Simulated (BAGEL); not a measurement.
# UHF/STO-3G (density fitting with qzvpp-jkfit) run of CHBCl2N (SMILES [N]=CB(Cl)Cl)

What is the vertical doublet–quartet gap of CHBCl2N at UHF/STO-3G (density fitting with qzvpp-jkfit)? 

Program for the calculation: BAGEL 1.2.2.

1 further run of the same task is left out (set aside as unsound or not needed).

### Step 1. The system as given

The species is CHBCl2N (6 atoms), meant as a doublet with charge 0. As SMILES, `[N]=CB(Cl)Cl`. The shape is that of a GFN2-xTB optimisation.

Bond lengths: N1–C2 1.221 Å, C2–B3 1.608 Å, B3–Cl4 1.697 Å, B3–Cl5 1.711 Å, C2–H6 1.102 Å. Angles: N1–C2–B3 125.9°, C2–B3–Cl4 120.5°, C2–B3–Cl5 118.6°, Cl4–B3–Cl5 120.9°, N1–C2–H6 121.0°, B3–C2–H6 113.1°.

### Step 2. A single-point energy at UHF/STO-3G (density fitting with qzvpp-jkfit)

input.json

```json
{ "bagel": [

{
  "title": "molecule",
  "basis": "sto-3g",
  "df_basis": "qzvpp-jkfit",
  "angstrom": "true",
  "geometry": [
    { "atom": "N", "xyz": [      -0.555530,      -1.024250,       1.493430 ] },
    { "atom": "C", "xyz": [      -0.194990,      -0.037930,       0.870280 ] },
    { "atom": "B", "xyz": [       0.149890,       0.011990,      -0.699060 ] },
    { "atom": "Cl", "xyz": [      -0.029530,      -1.371740,      -1.665500 ] },
    { "atom": "Cl", "xyz": [       0.701870,       1.486220,      -1.369830 ] },
    { "atom": "H", "xyz": [      -0.071720,       0.935720,       1.370680 ] }
  ]
},

{ "title": "uhf", "nopen": 1 },

{ "title": "print", "file": "orbitals.molden", "orbitals": "true" }

]}
```

Run with:

```sh
$ BAGEL_NUM_THREADS=1 BAGEL input.json > input.out
```

Log:

```text
* using 1 threads per process

  ===============================================================
  ===============================================================

  *** Geometry ***

  { "atom" : "N", "xyz" : [     -1.049800,     -1.935552,      2.822174 ] },
  { "atom" : "C", "xyz" : [     -0.368478,     -0.071677,      1.644591 ] },
  { "atom" : "B", "xyz" : [      0.283251,      0.022658,     -1.321032 ] },
  { "atom" : "Cl", "xyz" : [     -0.055804,     -2.592213,     -3.147339 ] },
  { "atom" : "Cl", "xyz" : [      1.326342,      2.808549,     -2.588604 ] },
  { "atom" : "H", "xyz" : [     -0.135531,      1.768255,      2.590210 ] },

  Number of auxiliary basis functions:      501

  Since a DF basis is specified, we compute 2- and 3-index integrals:
    o Being stored without compression. Storage requirement is 0.005 GB

  Number of basis functions:       34
  Number of electrons      :       53

    * METHOD: MOLECULE                             0.15

  *** Open-shell HF ***

  === Nuclear Repulsion ===
   224.0866888295

      * DIIS with orbital gradients will be used.

  === UHF iteration (sto-3g) ===
      0      -1025.07055352          0.04717737           0.05
      1      -1025.21672252          0.02764578           0.05
      2      -1025.26281316          0.01718624           0.05
      3      -1025.28484454          0.00175084           0.05
      4      -1025.28674616          0.00056817           0.05
      5      -1025.28775588          0.00016026           0.05
      6      -1025.28906145          0.00008685           0.05
      7      -1025.29030754          0.00006549           0.05
      8      -1025.29199540          0.00005696           0.05
      9      -1025.29215971          0.00005557           0.05
     10      -1025.29331567          0.00005099           0.05
     11      -1025.29358101          0.00005328           0.05
     12      -1025.29346839          0.00004843           0.05
     13      -1025.29402225          0.00000856           0.05
     14      -1025.29399954          0.00000984           0.05
     15      -1025.29403300          0.00000156           0.05
     16      -1025.29403383          0.00000029           0.05
     17      -1025.29403383          0.00000022           0.05
     18      -1025.29403383          0.00000013           0.05
     19      -1025.29403383          0.00000003           0.05
     20      -1025.29403383          0.00000001           0.05
     21      -1025.29403383          0.00000001           0.05
    * SCF iteration converged.

    * S^2 (UHF) is 1.0224

    * Permanent dipole moment:
           (   -0.062916,    -0.479664,    -0.214303) a.u.

    * METHOD: UHF                                  1.12

    * METHOD: PRINT                                0.00

  ===============================================================
```

It took 1.5 s on 1 thread of Arm Neoverse V2, shared host.

### Step 3. The quartet

job.json

```json
{ "bagel": [

{
  "title": "molecule",
  "basis": "sto-3g",
  "df_basis": "qzvpp-jkfit",
  "angstrom": true,
  "geometry": [
    { "atom": "N", "xyz": [      -0.555530,      -1.024250,       1.493430 ] },
    { "atom": "C", "xyz": [      -0.194990,      -0.037930,       0.870280 ] },
    { "atom": "B", "xyz": [       0.149890,       0.011990,      -0.699060 ] },
    { "atom": "Cl", "xyz": [      -0.029530,      -1.371740,      -1.665500 ] },
    { "atom": "Cl", "xyz": [       0.701870,       1.486220,      -1.369830 ] },
    { "atom": "H", "xyz": [      -0.071720,       0.935720,       1.370680 ] }
  ]
},

{ "title": "uhf", "charge": 0, "nopen": 3 },

{ "title": "print", "file": "orbitals.molden", "orbitals": true }

]}
```

Run with:

```sh
$ BAGEL_NUM_THREADS=1 BAGEL job.json > job.out
```

Log:

```text
* using 1 threads per process

  ===============================================================
  ===============================================================

  *** Geometry ***

  { "atom" : "N", "xyz" : [     -1.049800,     -1.935552,      2.822174 ] },
  { "atom" : "C", "xyz" : [     -0.368478,     -0.071677,      1.644591 ] },
  { "atom" : "B", "xyz" : [      0.283251,      0.022658,     -1.321032 ] },
  { "atom" : "Cl", "xyz" : [     -0.055804,     -2.592213,     -3.147339 ] },
  { "atom" : "Cl", "xyz" : [      1.326342,      2.808549,     -2.588604 ] },
  { "atom" : "H", "xyz" : [     -0.135531,      1.768255,      2.590210 ] },

  Number of auxiliary basis functions:      501

  Since a DF basis is specified, we compute 2- and 3-index integrals:
    o Being stored without compression. Storage requirement is 0.005 GB

  Number of basis functions:       34
  Number of electrons      :       53

    * METHOD: MOLECULE                             0.15

  *** Open-shell HF ***

  === Nuclear Repulsion ===
   224.0866888295

      * DIIS with orbital gradients will be used.

  === UHF iteration (sto-3g) ===
      0      -1025.00240059          0.02851134           0.05
      1      -1025.11559705          0.00870108           0.05
      2      -1025.13229232          0.00412392           0.05
      3      -1025.13603399          0.00208557           0.05
      4      -1025.13881370          0.00091034           0.05
      5      -1025.13947837          0.00045100           0.05
      6      -1025.13974621          0.00010419           0.05
      7      -1025.13976171          0.00003399           0.05
      8      -1025.13976337          0.00001723           0.05
      9      -1025.13976374          0.00000952           0.05
     10      -1025.13976379          0.00000336           0.05
     11      -1025.13976381          0.00000174           0.05
     12      -1025.13976382          0.00000094           0.05
     13      -1025.13976382          0.00000069           0.05
     14      -1025.13976382          0.00000060           0.05
     15      -1025.13976382          0.00000043           0.05
     16      -1025.13976382          0.00000026           0.05
     17      -1025.13976382          0.00000009           0.05
     18      -1025.13976382          0.00000005           0.05
     19      -1025.13976382          0.00000002           0.05
     20      -1025.13976382          0.00000001           0.05
     21      -1025.13976382          0.00000001           0.05
    * SCF iteration converged.

    * S^2 (UHF) is 3.7572

    * Permanent dipole moment:
           (    0.012736,    -0.464068,    -0.550938) a.u.

    * METHOD: UHF                                  1.11

    * METHOD: PRINT                                0.00

  ===============================================================
```

Wall time 1.5 s (1 thread of Arm Neoverse V2, shared host).

### Step 4. What came out

Level: UHF/STO-3G (density fitting with qzvpp-jkfit).

| quantity | value |
| --- | --- |
| doublet: total energy | -1025.29403 Eh |
| doublet: dipole moment | 1.34 D |
| doublet: ⟨S²⟩ | 1.022 |
| quartet: total energy | -1025.13976 Eh |
| quartet: dipole moment | 1.83 D |
| quartet: ⟨S²⟩ | 3.757 |
| vertical energy of the quartet above the doublet | 4.198 eV |

What this shows: At this shape the quartet lies 4.20 eV (405 kJ/mol) above the doublet. In a minimal basis such a difference can be off by several eV, whatever the method. ⟨S²⟩ (doublet) is 1.02 where a pure doublet has 0.75: the reference is spin-contaminated.
